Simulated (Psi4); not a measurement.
# GaNH4 (SMILES [NH2][GaH2]) at MP2/jun-cc-pV(D+d)Z (density fitting for correlation)

What is the electrostatic solvation energy at fixed shape (IEF-PCM, benzene) of GaNH4 at MP2/jun-cc-pV(D+d)Z (density fitting for correlation)? 

Program for the calculation: Psi4 1.11.

3 further runs of the same task are left out: 3 for a known fault of the program.

## Step 1: The structure to begin with

GaNH4 has 6 atoms, charge 0, and is taken as a singlet. As SMILES, `[NH2][GaH2]`. The shape comes from GFN2-xTB, which is rough for such elements, and wasn't checked as a minimum.

Bond lengths: N1–Ga2 1.802 Å, N1–H3 1.013 Å, N1–H4 1.014 Å, Ga2–H5 1.547 Å, Ga2–H6 1.547 Å. Angles: N1–Ga2–H5 119.1°, N1–Ga2–H6 119.1°, Ga2–N1–H3 125.9°, Ga2–N1–H4 125.7°, H5–Ga2–H6 121.8°, H3–N1–H4 108.5°.

## Step 2: The energy at MP2/jun-cc-pV(D+d)Z (density fitting for correlation)

File gah4n.xyz:

```xyz
6
GaH4N
N     -0.010890    -0.953070     0.044760
Ga     0.008780     0.846340    -0.041070
H      0.261590    -1.585910    -0.698360
H     -0.294460    -1.503880     0.847580
H      0.468650     1.533200    -1.349240
H     -0.433670     1.663320     1.196330
```

File gah4n.py:

```python
import psi4

psi4.set_memory(1600000000)
psi4.set_num_threads(1)
psi4.core.set_output_file('psi4.out', False)

with open('gah4n.xyz') as f:
    atoms = ''.join(f.readlines()[2:])
m = psi4.geometry('0 1\n' + atoms + 'symmetry c1')

psi4.set_options({
    'reference': 'rhf',
    'scf_type': 'pk',
    'freeze_core': True,
    'mp2_type': 'df',
})

e, wfn = psi4.energy('mp2/jun-cc-pV(D+d)Z', return_wfn=True)
print(f'mp2/jun-cc-pV(D+d)Z energy: {e:.10f} Eh')
for k, v in sorted(psi4.core.scalar_variables().items()):
    print(f'{k:45s} {v:18.10f}')
```

Run with:

```
$ python gah4n.py
```

psi4.out, shortened:

```text
[...]
  Running in c1 symmetry.
[...]
  Nuclear repulsion =  108.900074512436206
[...]
  Multiplicity = 1
[...]
  Nalpha       = 21
  Nbeta        = 21
[...]
    Number of basis functions: 69
[...]
   @RHF iter   1: -1979.31926021406980   -4.10194e+00   1.53470e-02 ADIIS/DIIS
[...]
   @RHF iter  11: -1980.00139503767468   -7.73070e-12   2.64721e-09 DIIS
[...]
    Orbital Energies [Eh]
    ---------------------
    Doubly Occupied:
       1A   -378.865084     2A    -48.211658     3A    -42.542059
       4A    -42.539186     5A    -42.538846     6A    -15.542821
       7A     -6.413495     8A     -4.508446     9A     -4.503248
      10A     -4.502703    11A     -1.221357    12A     -1.209439
      13A     -1.208885    14A     -1.206798    15A     -1.205326
      16A     -1.094049    17A     -0.631766    18A     -0.621490
      19A     -0.486713    20A     -0.422755    21A     -0.394864
[...]
  @RHF Final Energy: -1980.00139503767468
   => Energetics <=
    Nuclear Repulsion Energy =            108.9000745124362055
    One-Electron Energy =               -2978.0609657562081338
    Two-Electron Energy =                 889.1594962060970602
    Total Energy =                      -1980.0013950376746834
[...]
 Multipole Moments:
 ------------------------------------------------------------------------------------
     Multipole            Electronic (a.u.)      Nuclear  (a.u.)        Total (a.u.)
 ------------------------------------------------------------------------------------
 L = 1.  Multiply by 2.5417464519 to convert [e a0] to [Debye]
 Dipole X            :          0.0379794           -0.0408172           -0.0028378
 Dipole Y            :          3.6648153           -3.9850363           -0.3202211
 Dipole Z            :         -0.1780772            0.1941583            0.0160811
 Magnitude           :                                                    0.3206372
[...]
```

On the terminal:

```text
mp2/jun-cc-pV(D+d)Z energy: -1980.2739926894 Eh
CURRENT CORRELATION ENERGY                         -0.2725976517
CURRENT ENERGY                                  -1980.2739926894
CURRENT REFERENCE ENERGY                        -1980.0013950377
CUSTOM SCS-MP2 CORRELATION ENERGY                  -0.2734536922
CUSTOM SCS-MP2 TOTAL ENERGY                     -1980.2748487298
DD SOLVATION ENERGY                                 0.0000000000
HF KINETIC ENERGY                                1979.1015799676
HF POTENTIAL ENERGY                             -3959.1029750053
HF TOTAL ENERGY                                 -1980.0013950377
HF VIRIAL RATIO                                     2.0004546584
MP2 CORRELATION ENERGY                             -0.2725976517
MP2 DOUBLES ENERGY                                 -0.2725976517
MP2 OPPOSITE-SPIN CORRELATION ENERGY               -0.2106782403
MP2 SAME-SPIN CORRELATION ENERGY                   -0.0619194114
MP2 SINGLES ENERGY                                 -0.0000000000
MP2 TOTAL ENERGY                                -1980.2739926894
NUCLEAR REPULSION ENERGY                          108.9000745124
ONE-ELECTRON ENERGY                             -2978.0609657562
PCM POLARIZATION ENERGY                             0.0000000000
PE ENERGY                                           0.0000000000
SCF ITERATION ENERGY                            -1980.0013950377
SCF ITERATIONS                                     11.0000000000
SCF TOTAL ENERGY                                -1980.0013950377
SCS-MP2 CORRELATION ENERGY                         -0.2734536922
SCS-MP2 TOTAL ENERGY                            -1980.2748487298
TWO-ELECTRON ENERGY                               889.1594962061
```

Wall time 6.9 s (1 thread of AMD EPYC 7B13 (Zen 3), shared host); peak memory 0.42 GiB.

## Step 3: The energy at MP2/jun-cc-pV(D+d)Z (density fitting for correlation, IEF-PCM benzene)

File gah4n.in:

```
memory 1.6 GB

molecule m {
  N     -0.010890    -0.953070     0.044760
  Ga     0.008780     0.846340    -0.041070
  H      0.261590    -1.585910    -0.698360
  H     -0.294460    -1.503880     0.847580
  H      0.468650     1.533200    -1.349240
  H     -0.433670     1.663320     1.196330
  symmetry c1
}

set basis jun-cc-pV(D+d)Z
set scf_type pk
set freeze_core true
set mp2_type df
set pcm true

pcm = {
  Units = Angstrom
  Medium {
    SolverType = IEFPCM
    Solvent = Benzene
  }
  Cavity {
    Type = GePol
    RadiiSet = UFF
    Scaling = False
    Area = 0.5
    Mode = Implicit
  }
}

result, w = energy('mp2', return_wfn=True)
print_variables()
```

Run with:

```
$ psi4 -i gah4n.in -o gah4n.out -n 1
```

gah4n.out, shortened:

```text
[...]
  Running in c1 symmetry.
[...]
  Nuclear repulsion =  108.900074512436206
[...]
  Multiplicity = 1
[...]
  Nalpha       = 21
  Nbeta        = 21
[...]
    Number of basis functions: 69
[...]
   @RHF iter   1: -1979.32789996381439   -4.11028e+00   1.52317e-02 DIIS/ADIIS
[...]
   @RHF iter  11: -1980.00427477642688   -2.95586e-12   3.04839e-09 DIIS
[...]
    Orbital Energies [Eh]
    ---------------------
    Doubly Occupied:
       1A   -378.863521     2A    -48.209937     3A    -42.540352
       4A    -42.537503     5A    -42.537149     6A    -15.540024
       7A     -6.411752     8A     -4.506638     9A     -4.501556
      10A     -4.501056    11A     -1.219544    12A     -1.207638
      13A     -1.207238    14A     -1.205059    15A     -1.203712
      16A     -1.091578    17A     -0.628644    18A     -0.618889
      19A     -0.484885    20A     -0.422260    21A     -0.393510
[...]
  @RHF Final Energy: -1980.00427477642688
   => Energetics <=
    Nuclear Repulsion Energy =            108.9000745124362055
    One-Electron Energy =               -2977.9870098576921009
    Two-Electron Energy =                 889.0856201663210641
    PCM Polarization Energy =              -0.0029595974922520
    Total Energy =                      -1980.0042747764271098
[...]
 Multipole Moments:
 ------------------------------------------------------------------------------------
     Multipole            Electronic (a.u.)      Nuclear  (a.u.)        Total (a.u.)
 ------------------------------------------------------------------------------------
 L = 1.  Multiply by 2.5417464519 to convert [e a0] to [Debye]
 Dipole X            :          0.0378178           -0.0408172           -0.0029994
 Dipole Y            :          3.6435044           -3.9850363           -0.3415320
 Dipole Z            :         -0.1769734            0.1941583            0.0171848
 Magnitude           :                                                    0.3419772
[...]
```

Wall time 12 s (1 thread of AMD EPYC 7B13 (Zen 3), shared host); peak memory 0.44 GiB.

## Step 4: What came out

At MP2/jun-cc-pV(D+d)Z (density fitting for correlation), 10 core orbitals frozen:

| quantity | value |
| --- | --- |
| gas phase: total energy | -1980.27399 Eh |
| gas phase: HOMO energy (Hartree–Fock orbitals) | -10.74 eV |
| gas phase: LUMO energy (Hartree–Fock orbitals) | 0.84 eV |
| gas phase: HOMO–LUMO gap (Hartree–Fock orbitals) | 11.58 eV |
| gas phase: correlation energy (10 core orbitals frozen) | -272.6 mEh |
| IEF-PCM, benzene: total energy | -1980.27641 Eh |
| IEF-PCM, benzene: HOMO energy (Hartree–Fock orbitals) | -10.71 eV |
| IEF-PCM, benzene: LUMO energy (Hartree–Fock orbitals) | 0.91 eV |
| IEF-PCM, benzene: HOMO–LUMO gap (Hartree–Fock orbitals) | 11.62 eV |
| IEF-PCM, benzene: correlation energy (10 core orbitals frozen) | -272.1 mEh |
| IEF-PCM, benzene: solvent term in the energy | -7.8 kJ/mol |
| energy change from gas to solvent at fixed shape | -0.066 eV |

The solvent model (IEF-PCM, benzene) lowers the energy by 0.07 eV (−6.4 kJ/mol) at the same shape. It holds the electrostatic part alone, without cavity or dispersion terms.
